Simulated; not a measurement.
# Cs2AgS2: a trial structure relaxed, part 3 of 3

Aim: relax Cs2AgS2 from this start, YAl2Si2 type (P-3m1, No. 164), and see where it ends.

DFT PBE, scalar-relativistic, plane waves, PAW.

## (4) The relaxation

Input file input.yaml:

```yaml
crystal:
  lattice:
    - [4.7644666568, 0.0, 0.0]
    - [-2.3822333284, 4.1261491602, 0.0]
    - [0.0, 0.0, 9.0313131622]
  atoms:
    - { symbol: Cs, position: [0.3333333333, 0.6666666667, 0.2920487854] }
    - { symbol: Cs, position: [0.6666666667, 0.3333333333, 0.7079512146] }
    - { symbol: Ag, position: [0.0, 0.0, 0.0] }
    - { symbol: S, position: [0.3333333333, 0.6666666667, 0.894490515] }
    - { symbol: S, position: [0.6666666667, 0.3333333333, 0.105509485] }
basis:
  ecutwfc: 420
kpoints:
  mp_grid: { grid: [12, 12, 4] }
hamiltonian:
  xc: pbe
scf:
  occupations: { method: gaussian, width: 0.1 }
output:
  forces: true
  stress: true
  eigenvalues: true
relax:
  adjacent_minimum: "off"
  f_tol: 0.01
  max_steps: 80
  cell: { stress_tol: 0.05 }
```

Launch:

```
> dft run input.yaml --threads 1 --pin off --max-ram 2560MiB --backend cpu --events-out ev --progress --plain --runs-dir out
```

Output:

```text
Warning: RAYON_NUM_THREADS=1 ignored (pool sized by the plan → 1); use --threads N
Engine: dft, aarch64-unknown-linux-gnu
Pseudopotentials: kind: paw
Pseudopotential: Cs, paw, valence charge 9, recommended cutoff 420 eV (normal), Cs.paw
Pseudopotential: Ag, paw, valence charge 19, recommended cutoff 420 eV (normal), Ag.paw
Pseudopotential: S, paw, valence charge 6, recommended cutoff 420 eV (normal), S.paw
Functional definition: PBE
  parameter kappa = 0.804
  parameter beta = 0.06672455060314922
  exchange = pbe_x(kappa = kappa, mu = beta*pi^2/3)
  correlation = pbe_c(beta = beta)
Crystal: 5 atoms, lattice volume = 177.546 Å³
Basis set: ecut = 420 eV, 3409 PW (Γ), exchange–correlation on 64×64×128 points (8 copies of the dense FFT grid, shifted against one another)
Bands: 30, of which v1, the nominal top of the filled ones, is band 25 counted from 1 (24 counted from 0)
Symmetry: 12 space group operations
Space group: P-3m1 (ITA 164), of the structure as read, at distance tolerance 5.6e-5 Å
k-points: 69 of 576
Non-local potential: Cs, projectors of the file, l = 0: 3, l = 1: 2, l = 2: 2, l = 3: 2
Non-local potential: Ag, projectors of the file, l = 0: 3, l = 1: 2, l = 2: 2, l = 3: 1
Non-local potential: S, projectors of the file, l = 0: 2, l = 1: 2, l = 2: 2
PAW form: soft (Blöchl's): semilocal exchange-correlation on the pseudo side does not see the compensation charge
PAW one-centre angular grid: Cs, 194 points (default); XC on 64 Gauss nodes
PAW one-centre angular grid: Ag, 590 points (default); XC on 64 Gauss nodes
PAW one-centre angular grid: S, 110 points (default); XC on 64 Gauss nodes
Initial density: superposition of atomic densities (neutral atoms: chi_scale 0, normalization atom), corrected by the library's trained network
Initial wavefunctions: pseudopotential atomic-orbital guess
Functional: x = pbe(κ = 0.804, μ = 0.2195149727645171), c = pbe(β = 0.06672455060314922)
SCF iter   1: F=—  HF=-20737.762232 eV  |F-HF|=—  |Δ(HF+E_count)|=         —  Δρ=2.57e-3  dr2=1.62e-2  ethr=1.77e-3  ⟨swp⟩=8.0  Hψ=9618  notcnv=0
preconditioner: auto → LDOS  [metal: Δε(μ)=0.020 eV  Ē_g=8.122 eV  σ=0.100 eV  W_gap=0.11  n_scr=36 (ndim 8)  ℏωp=17.0 eV  f_vac=0.168  D(μ)=5.17/eV (n_scr^D=36)  β→1.0]
SCF iter   2: F=—  HF=-20737.760775 eV  |F-HF|=—  |Δ(HF+E_count)|=   1.46e-3  Δρ=1.37e-3  dr2=6.12e-3  ethr=3.31e-5  ⟨swp⟩=2.0  Hψ=4019  notcnv=0
SCF iter   3: F=—  HF=-20737.759840 eV  |F-HF|=—  |Δ(HF+E_count)|=   9.35e-4  Δρ=4.66e-4  dr2=6.77e-4  ethr=1.25e-5  ⟨swp⟩=2.0  Hψ=3246  notcnv=0  defer=1
SCF iter   4: F=—  HF=-20737.759616 eV  |F-HF|=—  |Δ(HF+E_count)|=   2.24e-4  Δρ=1.43e-4  dr2=5.21e-5  ethr=1.38e-6  ⟨swp⟩=2.0  Hψ=3338  notcnv=0  defer=1
SCF iter   5: F=—  HF=-20737.759721 eV  |F-HF|=—  |Δ(HF+E_count)|=   1.05e-4  Δρ=4.37e-5  dr2=6.15e-6  ethr=1.06e-7  ⟨swp⟩=2.1  Hψ=3178  notcnv=0  defer=1
SCF iter   6: F=—  HF=-20737.759721 eV  |F-HF|=—  |Δ(HF+E_count)|=   5.26e-7  Δρ=2.71e-5  dr2=2.31e-6  ethr=1.25e-8  ⟨swp⟩=2.0  Hψ=2507  notcnv=0  defer=1
SCF iter   7: F=—  HF=-20737.759721 eV  |F-HF|=—  |Δ(HF+E_count)|=   2.47e-7  Δρ=1.74e-5  dr2=7.86e-7  ethr=4.71e-9  ⟨swp⟩=1.7  Hψ=2490  notcnv=0  defer=1
SCF iter   8: F=-20737.759721 eV  HF=-20737.759721 eV  |F-HF|=1.89e-8  |Δ(HF+E_count)|=   1.49e-7  Δρ=2.80e-6  dr2=2.60e-8  ethr=2.04e-10  ⟨swp⟩=8.2  Hψ=9784  notcnv=0
SCF 1 converged in 8 iterations: F = -20737.759721 eV  dr2 = 2.60e-8
relax step   1: F+E_penalty+E_count = -20737.75972050 eV  Δ(F+E_penalty+E_count) = +0.000e0 eV  max|allowed force component| = 9.899e-3 eV/Å  Δτ_max = 0.0000 Å  P = +0.025 GPa  Ω = 177.546 Å³  (8 SCF iters, dr2 threshold 1.00e-7 eV, accepted)
Crystal: 5 atoms, lattice volume = 178.049 Å³
Initial density: handed on by an earlier stage of this run
Initial wavefunctions: those handed on with the density
iter 1 solved again at ethr=1.32e-6 eV; its pass at ethr=3.10e-3 eV (dr2=6.46e-4 eV) is discarded
SCF iter   1: F=—  HF=-20737.760228 eV  |F-HF|=—  |Δ(HF+E_count)|=         —  Δρ=3.36e-4  dr2=7.34e-4  ethr=1.32e-6  ⟨swp⟩=2.2  Hψ=10986  notcnv=0
preconditioner: auto → LDOS  [metal: Δε(μ)=0.024 eV  Ē_g=8.150 eV  σ=0.100 eV  W_gap=0.13  n_scr=36 (ndim 8)  ℏωp=16.9 eV  f_vac=0.167  D(μ)=5.33/eV (n_scr^D=36)  β→1.0]
SCF iter   2: F=—  HF=-20737.760141 eV  |F-HF|=—  |Δ(HF+E_count)|=   8.73e-5  Δρ=2.29e-4  dr2=2.04e-4  ethr=1.32e-6  ⟨swp⟩=2.0  Hψ=3285  notcnv=0
SCF iter   3: F=—  HF=-20737.760074 eV  |F-HF|=—  |Δ(HF+E_count)|=   6.67e-5  Δρ=5.78e-5  dr2=2.23e-5  ethr=4.17e-7  ⟨swp⟩=2.0  Hψ=3465  notcnv=0
SCF iter   4: F=—  HF=-20737.760163 eV  |F-HF|=—  |Δ(HF+E_count)|=   8.88e-5  Δρ=2.41e-5  dr2=1.69e-6  ethr=4.56e-8  ⟨swp⟩=2.0  Hψ=3189  notcnv=0
SCF iter   5: F=—  HF=-20737.760163 eV  |F-HF|=—  |Δ(HF+E_count)|=   4.41e-8  Δρ=9.43e-6  dr2=3.36e-7  ethr=3.45e-9  ⟨swp⟩=2.0  Hψ=3494  notcnv=0
SCF iter   6: F=—  HF=-20737.760163 eV  |F-HF|=—  |Δ(HF+E_count)|=   2.76e-8  Δρ=6.39e-6  dr2=1.12e-7  ethr=6.86e-10  ⟨swp⟩=2.0  Hψ=2488  notcnv=0
SCF iter   7: F=-20737.760163 eV  HF=-20737.760163 eV  |F-HF|=1.02e-8  |Δ(HF+E_count)|=   1.87e-8  Δρ=2.12e-6  dr2=1.37e-8  ethr=6.59e-11  ⟨swp⟩=3.1  Hψ=7866  notcnv=0
SCF 2 converged in 7 iterations: F = -20737.760163 eV  dr2 = 1.37e-8
relax step   2: F+E_penalty+E_count = -20737.76016282 eV  Δ(F+E_penalty+E_count) = -4.423e-4 eV  max|allowed force component| = 3.540e-3 eV/Å  Δτ_max = 0.0074 Å  P = +0.019 GPa  Ω = 178.049 Å³  energy of the carried Pulay correction = -2.725e-5 eV  (7 SCF iters, dr2 threshold 3.23e-8 eV, accepted)
Crystal: 5 atoms, lattice volume = 182.448 Å³
Basis set: ecut = 420 eV, 3553 PW (Γ), exchange–correlation on 64×64×128 points (8 copies of the dense FFT grid, shifted against one another)
iter 1 solved again at ethr=1.20e-4 eV; its pass at ethr=3.10e-3 eV (dr2=5.86e-2 eV) is discarded
SCF iter   1: F=—  HF=-20737.775303 eV  |F-HF|=—  |Δ(HF+E_count)|=         —  Δρ=2.88e-3  dr2=5.97e-2  ethr=1.20e-4  ⟨swp⟩=2.0  Hψ=11325  notcnv=0
preconditioner: auto → LDOS  [metal: Δε(μ)=0.026 eV  Ē_g=8.204 eV  σ=0.100 eV  W_gap=0.14  n_scr=36 (ndim 8)  ℏωp=16.7 eV  f_vac=0.185  D(μ)=5.27/eV (n_scr^D=36)  β→1.0]
SCF iter   2: F=—  HF=-20737.768358 eV  |F-HF|=—  |Δ(HF+E_count)|=   6.94e-3  Δρ=2.06e-3  dr2=1.91e-2  ethr=1.20e-4  ⟨swp⟩=2.6  Hψ=3692  notcnv=0
SCF iter   3: F=—  HF=-20737.762360 eV  |F-HF|=—  |Δ(HF+E_count)|=   6.00e-3  Δρ=4.96e-4  dr2=1.84e-3  ethr=3.90e-5  ⟨swp⟩=2.0  Hψ=3439  notcnv=0
SCF iter   4: F=—  HF=-20737.762137 eV  |F-HF|=—  |Δ(HF+E_count)|=   2.24e-4  Δρ=1.98e-4  dr2=1.11e-4  ethr=3.76e-6  ⟨swp⟩=2.0  Hψ=3207  notcnv=0
SCF iter   5: F=—  HF=-20737.762142 eV  |F-HF|=—  |Δ(HF+E_count)|=   5.77e-6  Δρ=7.33e-5  dr2=2.03e-5  ethr=2.27e-7  ⟨swp⟩=2.0  Hψ=3496  notcnv=0
SCF iter   6: F=—  HF=-20737.762186 eV  |F-HF|=—  |Δ(HF+E_count)|=   4.37e-5  Δρ=4.76e-5  dr2=6.32e-6  ethr=4.14e-8  ⟨swp⟩=2.0  Hψ=2476  notcnv=0
SCF iter   7: F=—  HF=-20737.762185 eV  |F-HF|=—  |Δ(HF+E_count)|=   9.56e-7  Δρ=1.87e-5  dr2=1.11e-6  ethr=1.29e-8  ⟨swp⟩=2.0  Hψ=2270  notcnv=0
SCF iter   8: F=—  HF=-20737.762185 eV  |F-HF|=—  |Δ(HF+E_count)|=   1.49e-7  Δρ=4.83e-6  dr2=4.30e-8  ethr=2.26e-9  ⟨swp⟩=2.0  Hψ=2688  notcnv=0
SCF iter   9: F=-20737.762185 eV  HF=-20737.762185 eV  |F-HF|=5.86e-10  |Δ(HF+E_count)|=   2.90e-9  Δρ=1.08e-6  dr2=1.42e-9  ethr=5.48e-11  ⟨swp⟩=4.7  Hψ=7602  notcnv=0
SCF 3 converged in 9 iterations: F = -20737.762185 eV  dr2 = 1.42e-9
relax step   3: F+E_penalty+E_count = -20737.76218489 eV  Δ(F+E_penalty+E_count) = -2.022e-3 eV  max|allowed force component| = 2.384e-2 eV/Å  Δτ_max = 0.0689 Å  P = +0.038 GPa  Ω = 182.448 Å³  energy of the carried Pulay correction = -2.627e-4 eV  (9 SCF iters, dr2 threshold 2.68e-8 eV, accepted)
[... 13 lines left out ...]
relax step   4: F+E_penalty+E_count = -20737.76265299 eV  Δ(F+E_penalty+E_count) = -4.681e-4 eV  max|allowed force component| = 1.925e-2 eV/Å  Δτ_max = 0.0278 Å  P = +0.028 GPa  Ω = 184.512 Å³  energy of the carried Pulay correction = -3.708e-4 eV  (8 SCF iters, dr2 threshold 3.55e-8 eV, accepted)
[... 13 lines left out ...]
relax step   5: F+E_penalty+E_count = -20737.76304590 eV  Δ(F+E_penalty+E_count) = -3.929e-4 eV  max|allowed force component| = 6.746e-3 eV/Å  Δτ_max = 0.0287 Å  P = -0.000 GPa  Ω = 186.935 Å³  energy of the carried Pulay correction = -4.968e-4 eV  (8 SCF iters, dr2 threshold 2.32e-8 eV, accepted)
[... 15 lines left out ...]
relax step   6: F+E_penalty+E_count = -20737.76319401 eV  Δ(F+E_penalty+E_count) = -1.481e-4 eV  max|allowed force component| = 3.034e-3 eV/Å  Δτ_max = 0.0040 Å  P = -0.013 GPa  Ω = 187.430 Å³  energy of the carried Pulay correction = -5.239e-4 eV  (10 SCF iters, accepted)
Basis set: ecut = 420 eV, 3651 PW (Γ), exchange–correlation on 64×64×144 points (8 copies of the dense FFT grid, shifted against one another)
Initial wavefunctions: pseudopotential atomic-orbital guess (no wavefunctions were taken with the density)
iter 1 solved again at ethr=7.48e-7 eV; its pass at ethr=3.10e-3 eV (dr2=3.67e-4 eV) is discarded
SCF iter   1: F=—  HF=-20737.762452 eV  |F-HF|=—  |Δ(HF+E_count)|=         —  Δρ=1.04e-4  dr2=1.91e-6  ethr=7.48e-7  ⟨swp⟩=3.0  Hψ=15148  notcnv=0
preconditioner: auto → LDOS  [metal: Δε(μ)=0.024 eV  Ē_g=8.059 eV  σ=0.100 eV  W_gap=0.14  n_scr=36 (ndim 8)  ℏωp=16.5 eV  f_vac=0.207  D(μ)=5.46/eV (n_scr^D=36)  β→1.0]
SCF iter   2: F=—  HF=-20737.763696 eV  |F-HF|=—  |Δ(HF+E_count)|=   1.24e-3  Δρ=1.23e-5  dr2=6.95e-7  ethr=3.90e-9  ⟨swp⟩=2.1  Hψ=3793  notcnv=0
SCF iter   3: F=—  HF=-20737.763695 eV  |F-HF|=—  |Δ(HF+E_count)|=   8.92e-7  Δρ=4.95e-6  dr2=5.38e-8  ethr=1.42e-9  ⟨swp⟩=2.0  Hψ=3219  notcnv=0
SCF iter   4: F=—  HF=-20737.763696 eV  |F-HF|=—  |Δ(HF+E_count)|=   8.92e-7  Δρ=1.54e-6  dr2=2.12e-8  ethr=1.10e-10  ⟨swp⟩=2.0  Hψ=3585  notcnv=0
SCF iter   5: F=—  HF=-20737.763696 eV  |F-HF|=—  |Δ(HF+E_count)|=   5.10e-8  Δρ=6.40e-7  dr2=1.32e-9  ethr=4.33e-11  ⟨swp⟩=2.0  Hψ=3224  notcnv=0
SCF iter   6: F=—  HF=-20737.763696 eV  |F-HF|=—  |Δ(HF+E_count)|=   1.17e-8  Δρ=2.95e-7  dr2=2.62e-10  ethr=2.70e-12  ⟨swp⟩=2.0  Hψ=3469  notcnv=0
SCF iter   7: F=—  HF=-20737.763696 eV  |F-HF|=—  |Δ(HF+E_count)|=  3.53e-10  Δρ=1.55e-7  dr2=7.74e-11  ethr=1.00e-12  ⟨swp⟩=1.3  Hψ=2112  notcnv=0
SCF iter   8: F=-20737.763696 eV  HF=-20737.763696 eV  |F-HF|=1.09e-11  |Δ(HF+E_count)|=  1.46e-11  Δρ=8.24e-8  dr2=1.62e-11  ethr=1.00e-12  ⟨swp⟩=4.4  Hψ=6894  notcnv=0
SCF 7 converged in 8 iterations: F = -20737.763696 eV  dr2 = 1.62e-11
relax step   7: F+E_penalty+E_count = -20737.76369636 eV  Δ(F+E_penalty+E_count) = -5.023e-4 eV  max|allowed force component| = 3.003e-3 eV/Å  Δτ_max = 0.0000 Å  P = -0.012 GPa  Ω = 187.430 Å³  stress off target by 2.41e-2 GPa  SCF on the basis re-selected at this cell (its energy is not comparable with the rows above)  (8 SCF iters)
basis re-selected at this cell: Δ(F+E_penalty+E_count) = -5.023e-4 eV, ΔP = +0.001 GPa vs the last step (what re-selecting the basis moved, of the pressure what is left beyond the Pulay correction that the steps carried, after the strain that the cell walked since its last selection, with what the two solves' SCF thresholds leave and, on support functions, any second-order correction that the steps lacked; it is no measure of the basis error at this ecutwfc). The dense FFT grid was sized anew with the basis: this SCF ran on 32×32×72 points, the steps before it on 32×32×64, so part of this shift can come from that change (see relax.cell in the input reference). This SCF's stress stands 2.41e-2 GPa from its target on what of the cell is left free (relax.cell.stress_tol is 5.00e-2 GPa) and its largest allowed force component is 3.00e-3 eV/Å (relax.f_tol is 1.00e-2 eV/Å): within both
SCF converged after 8 iterations
Free energy (F): -20737.763696 eV
Harris-Foulkes:  -20737.763696 eV  (|F-HF|=1.09e-11)
Internal energy: -20737.736399 eV  (E = F + TS)
E sigma→0 (E₀):  -20737.750048 eV
Entropy (-TS):   -0.027297 eV (-5.459 meV/atom)
Fermi energy:    5.497599 eV
--- Per-component energies (eV) ---
  E_band       = -524.871071
  E_kinetic    = 1023.736330
  E_local      = -6795.361577  (includes V_loc(G=0)·N_el)
  E_nonlocal   = 199.836272
  E_hartree    = 3086.224353
  E_xc         = -726.460420
  E_vxc        = -661.010754  (∫ρ·V_xc dr)
  E_paw        = -15237.141663  (= ΣΔE_a)
  E_vpaw       = -464.520693  (= ΣTr[D̂ρ^β])
  E_aug_tail   = 0.000311  (compensation charges beyond the density's cutoff)
  E_ewald      = -2288.570006
  E_smearing   = -0.027297  (= −TS)
  E_closure    = 0.000000  (closes the sum)
  Σ components = -20737.763696   (vs F -20737.763696, Δ=0.00e0)
--- Forces (eV/Å), atoms counted from 1 ---
  atom   1  Cs    -0.00000000    -0.00000000     0.00300330
  atom   2  Cs     0.00000000     0.00000000    -0.00300330
  atom   3  Ag     0.00000000     0.00000000     0.00000000
  atom   4  S      0.00000000     0.00000000    -0.00225170
  atom   5  S     -0.00000000    -0.00000000     0.00225170
  max |Σ_I F_I| component: 9.25e-18 eV/Å
--- Stress (GPa, compression-positive) ---
       -0.024071       0.000000       0.000000
        0.000000      -0.024071      -0.000000
       -0.000000      -0.000000       0.011680
  P = ⅓ Tr σ = -0.0122 GPa (-0.122 kbar)
--- Band table (eV; the first three rows and the last of 69) ---
  k-point 0: bands = ["-85.3586", "-48.9129", "-48.8168", "-48.8168", "-16.3737", "-16.3604", "-6.4498", "-5.2928", "-3.1000", "-3.1000", "-3.0745", "-3.0692", "-3.0692", "-3.0548", "1.4614", "1.4614", "1.9261", "2.2720", "2.2720", "3.6784", "4.4211", "4.4211", "4.6061", "5.0140", "5.0140", "5.9142", "7.9971", "8.3427", "9.7472", "10.0062"]
  k-point 1: bands = ["-85.3586", "-48.9129", "-48.8168", "-48.8168", "-16.3722", "-16.3618", "-6.4471", "-5.2964", "-3.1826", "-3.0955", "-3.0955", "-3.0737", "-3.0737", "-2.9403", "1.4614", "1.4614", "1.9279", "2.2723", "2.2723", "3.6738", "4.4231", "4.4231", "4.4622", "5.0122", "5.0122", "6.2328", "7.5797", "8.7263", "9.8964", "9.9192"]
  k-point 2: bands = ["-85.3586", "-48.9129", "-48.8168", "-48.8168", "-16.3701", "-16.3639", "-6.4444", "-5.3000", "-3.2294", "-3.0849", "-3.0849", "-3.0844", "-3.0844", "-2.8870", "1.4613", "1.4613", "1.9298", "2.2726", "2.2726", "3.6694", "4.3472", "4.4252", "4.4252", "5.0104", "5.0104", "6.7119", "7.0976", "9.2065", "9.5272", "9.9349"]
  k-point 68: bands = ["-85.3586", "-48.9129", "-48.8169", "-48.8169", "-16.3251", "-16.3251", "-5.9027", "-5.9027", "-3.4392", "-3.4369", "-3.3262", "-3.3262", "-3.0416", "-3.0416", "1.8716", "2.0269", "2.0269", "2.3202", "2.3202", "2.4805", "3.6254", "3.6254", "4.6149", "5.5175", "5.5175", "7.7664", "8.2590", "8.2590", "8.4876", "9.6342"]
--- Relaxed structure (6 steps of the walk, 6 accepted, 1 SCFs on fresh bases) ---
  F+E_penalty+E_count = -20737.76369636 eV   max|allowed force component| = 3.003e-3 eV/Å   (the final SCF, on the basis selected at the relaxed cell)
  cell:  # Å, volume = 187.4304 Å³
    - [4.727221075100349, -2.704704804482738e-32, 3.414865894421376e-17]
    - [-2.3636105375501746, 4.093893540342089, -1.7074329472106903e-17]
    - [6.473069395016235e-17, -6.148176877838001e-32, 9.684956504760676]
  atoms:
    - { symbol: Cs, position: [0.33333333333333326, 0.6666666666666665, 0.2768991023051738] }
    - { symbol: Cs, position: [0.6666666666666666, 0.33333333333333326, 0.7231008976948263] }
    - { symbol: Ag, position: [-3.8442529875855684e-35, 2.956159809247855e-35, -3.0732602354880295e-19] }
    - { symbol: S, position: [0.33333333333333326, 0.6666666666666665, 0.9005868909228807] }
    - { symbol: S, position: [0.6666666666666666, 0.33333333333333326, 0.09941310907711924] }
```

It took 2.6 min on 1 thread of Arm Neoverse V2, shared host; peak memory 0.62 GiB.

The steps of the relaxation:

```csv
step,E - E(step 1) (eV/cell),largest force component (eV/Å),pressure (GPa),volume (Å³)
1,0.0000,0.0099,0.02,177.55
2,-0.0004,0.0035,0.02,178.05
3,-0.0025,0.0238,0.04,182.45
4,-0.0029,0.0192,0.03,184.51
5,-0.0033,0.0067,0.00,186.93
6,-0.0035,0.0030,-0.01,187.43
7,-0.0040,0.0030,-0.01,187.43
```

Step 1 is the start. Step 7 repeats the geometry before it on a plane-wave basis chosen anew for that cell, so its energy need not be comparable with the rows above.

|  | before | after | change |
| --- | --- | --- | --- |
| a (Å) | 4.764 | 4.727 | -0.8 % |
| b (Å) | 4.764 | 4.727 | -0.8 % |
| c (Å) | 9.031 | 9.685 | +7.2 % |
| volume (Å³/atom) | 35.51 | 37.49 | +5.6 % |
| shortest distance (Å) | 2.911 | 2.894 | -0.6 % |
| space group (0.01 Å) | P-3m1 | P-3m1 | same |

The run keeps the 12 symmetry operations of the start, so it could not have lowered the symmetry.

## (5) Changing settings: mixing.algorithm msr1, mixing.beta 0.7, mixing.ndim 2

Input file input.yaml:

```yaml
crystal:
  lattice:
    - [4.7272210751, 0.0, 0.0]
    - [-2.3636105376, 4.0938935403, 0.0]
    - [0.0, 0.0, 9.6849565048]
  atoms:
    - { symbol: Cs, position: [0.3333333333, 0.6666666667, 0.2768991023] }
    - { symbol: Cs, position: [0.6666666667, 0.3333333333, 0.7231008977] }
    - { symbol: Ag, position: [0.0, 0.0, 0.0] }
    - { symbol: S, position: [0.3333333333, 0.6666666667, 0.9005868909] }
    - { symbol: S, position: [0.6666666667, 0.3333333333, 0.0994131091] }
basis:
  ecutwfc: 420
kpoints:
  mp_grid: { grid: [12, 12, 4] }
hamiltonian:
  xc: pbe
scf:
  occupations: { method: gaussian, width: 0.1 }
  mixing: { algorithm: msr1, beta: 0.7, ndim: 2 }
output:
  forces: true
  eigenvalues: true
  stress: true
```

Launch:

```
> dft run input.yaml --threads 1 --pin off --max-ram 2560MiB --backend cpu --events-out ev --progress --plain --runs-dir out
```

Output (excerpt; [...] marks lines left out):

```text
Warning: RAYON_NUM_THREADS=1 ignored (pool sized by the plan → 1); use --threads N
[...]
[... 5 set-up lines as earlier in the session ...]
[...]
Crystal: 5 atoms, lattice volume = 187.430 Å³
[...]
  atom   2  Cs    -0.00000000     0.00000000    -0.00293948
  atom   3  Ag    -0.00000000     0.00000000     0.00000000
  atom   4  S      0.00000000     0.00000000    -0.00227188
  atom   5  S     -0.00000000    -0.00000000     0.00227188
[...]
--- Stress (GPa, compression-positive) ---
       -0.023880       0.000000       0.000000
        0.000000      -0.023880      -0.000000
        0.000000      -0.000000       0.011606
  P = ⅓ Tr σ = -0.0121 GPa (-0.121 kbar)
--- Band table (eV; the first three rows and the last of 69) ---
[...]
```

It took 28 s on 1 thread of Arm Neoverse V2, shared host; peak memory 0.58 GiB.

```csv
run,ending,energy change,pressure (GPa),gap (eV),force (eV/Å),cycles,time
step 4,converged,0,0.0,0.00,0.00,-,2.6 min
variant,converged,0.0 meV/atom,0.0,0.00,0.00,13,28 s
```

With the changed mixing the energy agrees within 0.5 meV/atom.

## (6) Results

This closing draws on all 3 parts. Changes of volume or cell count from the first structure of part 1.

Formation energies count from the elements, computed with the same settings in runs not shown here.

```
                          quantity                                                                       value
                              cell  a = 4.727 Å, b = 4.727 Å, c = 9.685 Å, α = 90.00°, β = 90.00°, γ = 120.00°
                       space group                                                             P-3m1 (No. 164)
                            volume                                                               37.49 Å³/atom
                   gap on the mesh                                                                none (metal)
formation energy from the elements                                                              -0.310 eV/atom
```

The space group stayed P-3m1, and from the first guess the volume went from 33.92 to 37.49 Å³/atom. With -0.31 eV/atom it lies under the elements, which doesn't yet make it stable against other compounds of them. The final runs have no spin polarisation, so a magnetic state may lie lower.
